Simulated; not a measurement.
# Zn2SiN: a trial structure relaxed, part 4 of 4

Aim: relax a trial structure of Zn2SiN and see where it ends.

DFT PBE, scalar-relativistic, plane waves, PAW. Earlier steps stand in the parts before.

## Step 7: Final relaxation

The end of the coarse run is made exact in the group found at a tolerance of 0.06 Å and reduced to its primitive cell.

Contents of input.yaml:

```yaml
crystal:
  lattice:
    - [5.107380408, 0.0, 0.0]
    - [0.0, 5.107380408, 0.0]
    - [0.0, 0.0, 3.3988521591]
  atoms:
    - { symbol: Zn, position: [0.0, 0.5, 0.5] }
    - { symbol: Zn, position: [0.5, 0.0, 0.5] }
    - { symbol: Si, position: [0.0, 0.0, 0.5] }
    - { symbol: "N", position: [0.0, 0.0, 0.0] }
basis:
  ecutwfc: 420
kpoints:
  mp_grid: { grid: [10, 10, 14] }
hamiltonian:
  xc: pbe
scf:
  occupations: { method: gaussian, width: 0.1 }
output:
  forces: true
  stress: true
  eigenvalues: true
relax:
  adjacent_minimum: "off"
  f_tol: 0.01
  max_steps: 80
  cell: { stress_tol: 0.05 }
```

Run with:

```sh
$ dft run input.yaml --threads 1 --pin off --max-ram 2560MiB --backend cpu --events-out ev --progress --plain --runs-dir out
```

The program printed:

```text
Warning: RAYON_NUM_THREADS=1 ignored (pool sized by the plan → 1); use --threads N
Engine: dft, x86_64-unknown-linux-gnu
Pseudopotentials: kind: paw
Pseudopotential: Zn, paw, valence charge 12, recommended cutoff 420 eV (normal), Zn.paw
Pseudopotential: Si, paw, valence charge 4, recommended cutoff 420 eV (normal), Si.paw
Pseudopotential: N, paw, valence charge 5, recommended cutoff 420 eV (normal), N.paw
Functional definition: PBE
  parameter kappa = 0.804
  parameter beta = 0.06672455060314922
  exchange = pbe_x(kappa = kappa, mu = beta*pi^2/3)
  correlation = pbe_c(beta = beta)
Crystal: 4 atoms, lattice volume = 88.660 Å³
Basis set: ecut = 420 eV, 1715 PW (Γ), exchange–correlation on 72×72×48 points (8 copies of the dense FFT grid, shifted against one another)
Bands: 21, of which v1, the nominal top of the filled ones, is band 17 counted from 1 (16 counted from 0)
Symmetry: 16 space group operations
Space group: P4/mmm (ITA 123), of the structure as read, at distance tolerance 4.5e-5 Å
k-points: 168 of 1400
Non-local potential: Zn, projectors of the file, l = 0: 2, l = 1: 2, l = 2: 3, l = 3: 1
Non-local potential: Si, projectors of the file, l = 0: 2, l = 1: 2, l = 2: 2
Non-local potential: N, projectors of the file, l = 0: 2, l = 1: 2, l = 2: 1
PAW form: soft (Blöchl's): semilocal exchange-correlation on the pseudo side does not see the compensation charge
PAW one-centre angular grid: Zn, 590 points (default); XC on 64 Gauss nodes
PAW one-centre angular grid: Si, 110 points (default); XC on 64 Gauss nodes
PAW one-centre angular grid: N, 110 points (default); XC on 64 Gauss nodes
Initial density: superposition of atomic densities (neutral atoms: chi_scale 0, normalization atom), corrected by the library's trained network
Initial wavefunctions: pseudopotential atomic-orbital guess
Functional: x = pbe(κ = 0.804, μ = 0.2195149727645171), c = pbe(β = 0.06672455060314922)
SCF iter   1: F=—  HF=-7655.292650 eV  |F-HF|=—  |Δ(HF+E_count)|=         —  Δρ=2.42e-3  dr2=5.79e-3  ethr=1.77e-3  ⟨swp⟩=5.9  Hψ=18898  notcnv=0
preconditioner: auto → LDOS  [metal: Δε(μ)=0.007 eV  Ē_g=9.089 eV  σ=0.100 eV  W_gap=0.04  n_scr=18 (ndim 8)  ℏωp=22.7 eV  f_vac=0.126  D(μ)=1.82/eV (n_scr^D=10)  β→1.0]
SCF iter   2: F=—  HF=-7655.295109 eV  |F-HF|=—  |Δ(HF+E_count)|=   2.46e-3  Δρ=6.96e-4  dr2=3.49e-4  ethr=1.75e-5  ⟨swp⟩=2.1  Hψ=6329  notcnv=0  defer=5
SCF iter   3: F=—  HF=-7655.295669 eV  |F-HF|=—  |Δ(HF+E_count)|=   5.60e-4  Δρ=1.10e-3  dr2=6.16e-4  ethr=1.06e-6  ⟨swp⟩=2.0  Hψ=6174  notcnv=0  defer=8
SCF iter   4: F=—  HF=-7655.295384 eV  |F-HF|=—  |Δ(HF+E_count)|=   2.86e-4  Δρ=2.51e-4  dr2=4.61e-5  ethr=1.06e-6  ⟨swp⟩=2.0  Hψ=6007  notcnv=0  defer=8
SCF iter   5: F=—  HF=-7655.295568 eV  |F-HF|=—  |Δ(HF+E_count)|=   1.84e-4  Δρ=3.54e-5  dr2=1.36e-6  ethr=1.40e-7  ⟨swp⟩=2.0  Hψ=6023  notcnv=0  defer=8
SCF iter   6: F=-7655.295568 eV  HF=-7655.295568 eV  |F-HF|=7.22e-9  |Δ(HF+E_count)|=   3.45e-7  Δρ=6.40e-6  dr2=4.59e-8  ethr=3.03e-10  ⟨swp⟩=5.2  Hψ=18363  notcnv=0
the search or the solves at the SCF's close seem to have found levels that the self-consistency loop had missed (the run counts 1). By its estimate they hold under 1e-12 electrons; where the run keeps them, the occupations were computed again with them
SCF 1 converged in 6 iterations: F = -7655.295568 eV  dr2 = 4.59e-8
relax step   1: F+E_penalty+E_count = -7655.29556799 eV  Δ(F+E_penalty+E_count) = +0.000e0 eV  max|allowed force component| = 2.727e-29 eV/Å  Δτ_max = 0.0000 Å  P = -0.511 GPa  Ω = 88.660 Å³  (6 SCF iters, dr2 threshold 1.00e-7 eV, accepted)
Crystal: 4 atoms, lattice volume = 88.297 Å³
Initial density: handed on by an earlier stage of this run
Initial wavefunctions: those handed on with the density
iter 1 solved again at ethr=1.36e-6 eV; its pass at ethr=3.10e-3 eV (dr2=4.47e-4 eV) is discarded
SCF iter   1: F=—  HF=-7655.296813 eV  |F-HF|=—  |Δ(HF+E_count)|=         —  Δρ=6.20e-4  dr2=4.50e-4  ethr=1.36e-6  ⟨swp⟩=2.7  Hψ=19213  notcnv=0
preconditioner: auto → LDOS  [metal: Δε(μ)=0.008 eV  Ē_g=9.101 eV  σ=0.100 eV  W_gap=0.04  n_scr=18 (ndim 8)  ℏωp=22.7 eV  f_vac=0.127  D(μ)=1.81/eV (n_scr^D=10)  β→1.0]
SCF iter   2: F=—  HF=-7655.296728 eV  |F-HF|=—  |Δ(HF+E_count)|=   8.45e-5  Δρ=1.54e-4  dr2=1.36e-5  ethr=1.36e-6  ⟨swp⟩=2.2  Hψ=6006  notcnv=0
SCF iter   3: F=—  HF=-7655.296927 eV  |F-HF|=—  |Δ(HF+E_count)|=   1.99e-4  Δρ=2.41e-4  dr2=3.11e-5  ethr=4.12e-8  ⟨swp⟩=2.0  Hψ=6149  notcnv=0
SCF iter   4: F=—  HF=-7655.296911 eV  |F-HF|=—  |Δ(HF+E_count)|=   1.63e-5  Δρ=3.52e-5  dr2=6.82e-7  ethr=4.12e-8  ⟨swp⟩=2.0  Hψ=6050  notcnv=0
SCF iter   5: F=-7655.296911 eV  HF=-7655.296911 eV  |F-HF|=5.43e-9  |Δ(HF+E_count)|=   2.16e-7  Δρ=3.38e-6  dr2=9.74e-9  ethr=1.21e-9  ⟨swp⟩=5.4  Hψ=15918  notcnv=0
SCF 2 converged in 5 iterations: F = -7655.296911 eV  dr2 = 9.74e-9
relax step   2: F+E_penalty+E_count = -7655.29691100 eV  Δ(F+E_penalty+E_count) = -1.343e-3 eV  max|allowed force component| = 2.051e-29 eV/Å  Δτ_max = 0.0000 Å  P = -0.284 GPa  Ω = 88.297 Å³  energy of the carried Pulay correction = +2.785e-4 eV  (5 SCF iters, dr2 threshold 4.00e-7 eV, accepted)
Crystal: 4 atoms, lattice volume = 87.934 Å³
Basis set: ecut = 420 eV, 1707 PW (Γ), exchange–correlation on 72×72×48 points (8 copies of the dense FFT grid, shifted against one another)
iter 1 solved again at ethr=2.43e-6 eV; its pass at ethr=3.10e-3 eV (dr2=8.03e-4 eV) is discarded
SCF iter   1: F=—  HF=-7655.297745 eV  |F-HF|=—  |Δ(HF+E_count)|=         —  Δρ=8.71e-4  dr2=8.34e-4  ethr=2.43e-6  ⟨swp⟩=2.8  Hψ=19365  notcnv=0
preconditioner: auto → LDOS  [metal: Δε(μ)=0.013 eV  Ē_g=9.116 eV  σ=0.100 eV  W_gap=0.07  n_scr=18 (ndim 8)  ℏωp=22.7 eV  f_vac=0.126  D(μ)=1.79/eV (n_scr^D=10)  β→1.0]
SCF iter   2: F=—  HF=-7655.297578 eV  |F-HF|=—  |Δ(HF+E_count)|=   1.67e-4  Δρ=1.43e-4  dr2=1.78e-5  ethr=2.43e-6  ⟨swp⟩=2.0  Hψ=6037  notcnv=0
SCF iter   3: F=—  HF=-7655.297765 eV  |F-HF|=—  |Δ(HF+E_count)|=   1.87e-4  Δρ=1.21e-4  dr2=8.54e-6  ethr=1.21e-9  ⟨swp⟩=7.4  Hψ=19675  notcnv=0
SCF iter   4: F=—  HF=-7655.297762 eV  |F-HF|=—  |Δ(HF+E_count)|=   2.46e-6  Δρ=7.96e-5  dr2=3.14e-6  ethr=2.59e-8  ⟨swp⟩=2.0  Hψ=6033  notcnv=0
SCF iter   5: F=—  HF=-7655.297761 eV  |F-HF|=—  |Δ(HF+E_count)|=   1.33e-6  Δρ=2.83e-5  dr2=4.20e-7  ethr=9.51e-9  ⟨swp⟩=2.0  Hψ=5210  notcnv=0
SCF iter   6: F=-7655.297761 eV  HF=-7655.297761 eV  |F-HF|=1.87e-8  |Δ(HF+E_count)|=   1.74e-7  Δρ=5.01e-6  dr2=1.21e-8  ethr=1.21e-9  ⟨swp⟩=4.3  Hψ=12648  notcnv=0
SCF 3 converged in 6 iterations: F = -7655.297761 eV  dr2 = 1.21e-8
relax step   3: F+E_penalty+E_count = -7655.29776072 eV  Δ(F+E_penalty+E_count) = -8.497e-4 eV  max|allowed force component| = 1.435e-29 eV/Å  Δτ_max = 0.0000 Å  P = +0.016 GPa  Ω = 87.934 Å³  energy of the carried Pulay correction = +5.475e-4 eV  (6 SCF iters, dr2 threshold 4.00e-7 eV, accepted)
Crystal: 4 atoms, lattice volume = 88.054 Å³
iter 1 solved again at ethr=9.16e-8 eV; its pass at ethr=3.10e-3 eV (dr2=3.02e-5 eV) is discarded
SCF iter   1: F=—  HF=-7655.297524 eV  |F-HF|=—  |Δ(HF+E_count)|=         —  Δρ=1.42e-4  dr2=2.98e-5  ethr=9.16e-8  ⟨swp⟩=2.0  Hψ=19423  notcnv=0
preconditioner: auto → LDOS  [metal: Δε(μ)=0.005 eV  Ē_g=9.115 eV  σ=0.100 eV  W_gap=0.03  n_scr=18 (ndim 8)  ℏωp=22.7 eV  f_vac=0.127  D(μ)=1.81/eV (n_scr^D=10)  β→1.0]
SCF iter   2: F=—  HF=-7655.297704 eV  |F-HF|=—  |Δ(HF+E_count)|=   1.80e-4  Δρ=1.34e-4  dr2=9.40e-6  ethr=9.04e-8  ⟨swp⟩=2.0  Hψ=6154  notcnv=0
SCF iter   3: F=—  HF=-7655.297702 eV  |F-HF|=—  |Δ(HF+E_count)|=   2.30e-6  Δρ=9.91e-5  dr2=5.41e-6  ethr=2.85e-8  ⟨swp⟩=2.0  Hψ=6055  notcnv=0
SCF iter   4: F=—  HF=-7655.297699 eV  |F-HF|=—  |Δ(HF+E_count)|=   2.60e-6  Δρ=3.63e-5  dr2=8.36e-7  ethr=1.64e-8  ⟨swp⟩=2.0  Hψ=5208  notcnv=0
SCF iter   5: F=—  HF=-7655.297699 eV  |F-HF|=—  |Δ(HF+E_count)|=   3.50e-7  Δρ=7.92e-6  dr2=3.58e-8  ethr=2.53e-9  ⟨swp⟩=2.1  Hψ=5977  notcnv=0
SCF iter   6: F=-7655.297699 eV  HF=-7655.297699 eV  |F-HF|=4.78e-10  |Δ(HF+E_count)|=   1.42e-8  Δρ=8.75e-7  dr2=2.97e-10  ethr=2.39e-11  ⟨swp⟩=5.0  Hψ=14346  notcnv=0
SCF 4 converged in 6 iterations: F = -7655.297699 eV  dr2 = 2.97e-10
relax step   4: F+E_penalty+E_count = -7655.29769890 eV  Δ(F+E_penalty+E_count) = +6.182e-5 eV  max|allowed force component| = 1.292e-29 eV/Å  Δτ_max = 0.0000 Å  P = +0.007 GPa  Ω = 88.054 Å³  energy of the carried Pulay correction = +4.439e-4 eV  (6 SCF iters, dr2 threshold 7.90e-9 eV, accepted)
Initial wavefunctions: pseudopotential atomic-orbital guess (no wavefunctions were taken with the density)
iter 1 solved again at ethr=1.25e-7 eV; its pass at ethr=3.10e-3 eV (dr2=4.13e-5 eV) is discarded
SCF iter   1: F=—  HF=-7655.297081 eV  |F-HF|=—  |Δ(HF+E_count)|=         —  Δρ=1.94e-5  dr2=8.04e-8  ethr=1.25e-7  ⟨swp⟩=3.2  Hψ=27539  notcnv=0
preconditioner: auto → LDOS  [metal: Δε(μ)=0.003 eV  Ē_g=9.113 eV  σ=0.100 eV  W_gap=0.02  n_scr=18 (ndim 8)  ℏωp=22.7 eV  f_vac=0.127  D(μ)=1.80/eV (n_scr^D=10)  β→1.0]
SCF iter   2: F=—  HF=-7655.297265 eV  |F-HF|=—  |Δ(HF+E_count)|=   1.84e-4  Δρ=1.94e-5  dr2=2.04e-7  ethr=2.44e-10  ⟨swp⟩=3.2  Hψ=8206  notcnv=0
SCF iter   3: F=—  HF=-7655.297265 eV  |F-HF|=—  |Δ(HF+E_count)|=   4.47e-8  Δρ=1.56e-5  dr2=1.22e-7  ethr=2.44e-10  ⟨swp⟩=2.0  Hψ=6140  notcnv=0
SCF iter   4: F=—  HF=-7655.297265 eV  |F-HF|=—  |Δ(HF+E_count)|=   5.68e-8  Δρ=4.74e-6  dr2=1.17e-8  ethr=2.44e-10  ⟨swp⟩=2.0  Hψ=5291  notcnv=0
SCF iter   5: F=—  HF=-7655.297265 eV  |F-HF|=—  |Δ(HF+E_count)|=   4.99e-9  Δρ=9.68e-7  dr2=4.91e-10  ethr=3.56e-11  ⟨swp⟩=2.0  Hψ=5254  notcnv=0
SCF iter   6: F=-7655.297265 eV  HF=-7655.297265 eV  |F-HF|=3.64e-12  |Δ(HF+E_count)|=  1.56e-10  Δρ=9.96e-8  dr2=3.61e-12  ethr=1.00e-12  ⟨swp⟩=3.4  Hψ=16637  notcnv=0
SCF 5 converged in 6 iterations: F = -7655.297265 eV  dr2 = 3.61e-12
relax step   5: F+E_penalty+E_count = -7655.29726519 eV  Δ(F+E_penalty+E_count) = +4.337e-4 eV  max|allowed force component| = 1.245e-29 eV/Å  Δτ_max = 0.0000 Å  P = -0.000 GPa  Ω = 88.054 Å³  stress off target by 2.49e-2 GPa  SCF on the basis re-selected at this cell (its energy is not comparable with the rows above)  (6 SCF iters)
basis re-selected at this cell: Δ(F+E_penalty+E_count) = +4.337e-4 eV, ΔP = -0.007 GPa vs the last step (what re-selecting the basis moved, of the pressure what is left beyond the Pulay correction that the steps carried, after the strain that the cell walked since its last selection, with what the two solves' SCF thresholds leave and, on support functions, any second-order correction that the steps lacked; it is no measure of the basis error at this ecutwfc). This SCF's stress stands 2.49e-2 GPa from its target on what of the cell is left free (relax.cell.stress_tol is 5.00e-2 GPa) and its largest allowed force component is 1.24e-29 eV/Å (relax.f_tol is 1.00e-2 eV/Å): within both
SCF converged after 6 iterations
Free energy (F): -7655.297265 eV
Harris-Foulkes:  -7655.297265 eV  (|F-HF|=3.64e-12)
Internal energy: -7655.288247 eV  (E = F + TS)
E sigma→0 (E₀):  -7655.292756 eV
Entropy (-TS):   -0.009018 eV (-2.255 meV/atom)
Fermi energy:    4.535614 eV
--- Per-component energies (eV) ---
  E_band       = -63.458306
  E_kinetic    = 432.636480
  E_local      = -4447.021978  (includes V_loc(G=0)·N_el)
  E_nonlocal   = 1293.419977
  E_hartree    = 1843.730297
  E_xc         = -387.226576
  E_vxc        = -223.254757  (∫ρ·V_xc dr)
  E_paw        = -4290.446396  (= ΣΔE_a)
  E_vpaw       = -806.697870  (= ΣTr[D̂ρ^β])
  E_aug_tail   = -0.000648  (compensation charges beyond the density's cutoff)
  E_ewald      = -2100.379403
  E_smearing   = -0.009018  (= −TS)
  E_closure    = -0.000000  (closes the sum)
  Σ components = -7655.297265   (vs F -7655.297265, Δ=0.00e0)
--- Forces (eV/Å), atoms counted from 1 ---
  atom   1  Zn     0.00000000     0.00000000     0.00000000
  atom   2  Zn     0.00000000     0.00000000     0.00000000
  atom   3  Si    -0.00000000    -0.00000000     0.00000000
  atom   4  N      0.00000000    -0.00000000     0.00000000
  max |Σ_I F_I| component: 2.32e-29 eV/Å
--- Stress (GPa, compression-positive) ---
        0.012323       0.000000       0.000000
        0.000000       0.012323       0.000000
        0.000000       0.000000      -0.024949
  P = ⅓ Tr σ = -0.0001 GPa (-0.001 kbar)
--- Band table (eV; the first three rows and the last of 168) ---
  k-point 0: bands = ["-11.4890", "-2.7153", "-2.4913", "-2.4560", "-2.4115", "-2.3554", "-2.3087", "-2.3087", "-2.2579", "-2.2579", "-2.2291", "-1.8931", "-0.8381", "-0.3181", "-0.3181", "2.3519", "5.6689", "6.7502", "6.7502", "9.3971", "9.3971"]
  k-point 1: bands = ["-11.4505", "-2.8906", "-2.4901", "-2.4494", "-2.4137", "-2.3507", "-2.3199", "-2.3199", "-2.2620", "-2.2620", "-2.2288", "-2.0337", "-0.5762", "-0.2539", "-0.2539", "2.4093", "5.8199", "6.6497", "6.6497", "9.3314", "9.3314"]
  k-point 2: bands = ["-11.3380", "-3.4191", "-2.4866", "-2.4338", "-2.4037", "-2.3494", "-2.3494", "-2.3351", "-2.2733", "-2.2733", "-2.2281", "-2.1390", "-0.0927", "-0.0655", "-0.0655", "2.5820", "6.2232", "6.3161", "6.3161", "9.2489", "9.2489"]
  k-point 167: bands = ["-10.4654", "-5.4645", "-2.6570", "-2.6570", "-2.4030", "-2.3561", "-2.3561", "-2.3554", "-2.3426", "-2.3162", "-2.2096", "-2.2096", "1.3336", "1.3336", "1.4993", "1.4993", "5.3324", "5.7428", "7.5307", "7.5307", "9.4355"]
--- Relaxed structure (4 steps of the walk, 4 accepted, 1 SCFs on fresh bases) ---
  F+E_penalty+E_count = -7655.29726519 eV   max|allowed force component| = 1.245e-29 eV/Å   (the final SCF, on the basis selected at the relaxed cell)
  cell:  # Å, volume = 88.0543 Å³
    - [5.102130468162344, 5.514876672847778e-35, 0.0]
    - [5.514876672847778e-35, 5.102130468162344, 0.0]
    - [0.0, 0.0, 3.382575338912868]
  atoms:
    - { symbol: Zn, position: [-4.930862587123879e-35, 0.5, 0.49999999999999994] }
    - { symbol: Zn, position: [0.5, 2.9459970647491428e-36, 0.49999999999999994] }
    - { symbol: Si, position: [1.0863364176262464e-35, 5.1554948633110004e-37, 0.49999999999999994] }
    - { symbol: N, position: [1.6681708379142021e-35, 5.155494863311e-36, 0.0] }
```

It took 4.3 min on 1 thread of Intel Xeon at 2.50GHz (Skylake/Cascade Lake), shared host; peak memory 0.57 GiB.

Step by step:

| step | E - E(step 1) (eV/cell) | largest force component (eV/Å) | pressure (GPa) | volume (Å³) |
| --- | --- | --- | --- | --- |
| 1 | 0.0000 | 0.0000 | -0.51 | 88.66 |
| 2 | -0.0013 | 0.0000 | -0.28 | 88.30 |
| 3 | -0.0022 | 0.0000 | 0.02 | 87.93 |
| 4 | -0.0021 | 0.0000 | 0.01 | 88.05 |
| 5 | -0.0017 | 0.0000 | 0.00 | 88.05 |

Step 1 is the start. Step 5 repeats the geometry before it on a plane-wave basis chosen anew for that cell, so its energy need not be comparable with the rows above.

|  | before | after | change |
| --- | --- | --- | --- |
| a (Å) | 5.107 | 5.102 | -0.1 % |
| b (Å) | 5.107 | 5.102 | -0.1 % |
| c (Å) | 3.399 | 3.383 | -0.5 % |
| volume (Å³/atom) | 22.17 | 22.01 | -0.7 % |
| shortest distance (Å) | 1.699 | 1.691 | -0.5 % |
| space group (0.01 Å) | P4/mmm | P4/mmm | same |

Forces and stress were held to the start's 16 operations: a distortion of lower symmetry was not tested.

## Step 8: Results

This closing draws on all 4 parts. Changes of volume or cell count from the first structure of part 1.

```
                                                              quantity                                                                      value
                                symmetry at the end (tolerance 0.05 Å)                                               space group P4/mmm (No. 123)
                                                     conventional cell  a = 5.102 Å, b = 5.102 Å, c = 3.383 Å, α = 90.00°, β = 90.00°, γ = 90.00°
                                                                volume                                                              22.01 Å³/atom
energy over the elements (uncorrected; H, N, O, F and Cl as molecules)                                                              +0.65 eV/atom
                                                       gap on the mesh                                                               none (metal)
```

**Reading.** The space group P4/mmm (No. 123) is kept, and the volume per atom grows by 53.7 % from the first guess. With a positive formation energy it can't be a ground state. No finished test with a distortion of lower symmetry is shown, so the end may be a saddle point. A spin-polarised run here lost its starting moments, which speaks against magnetism, though one start doesn't rule it out. Other magnetic orders were not searched.
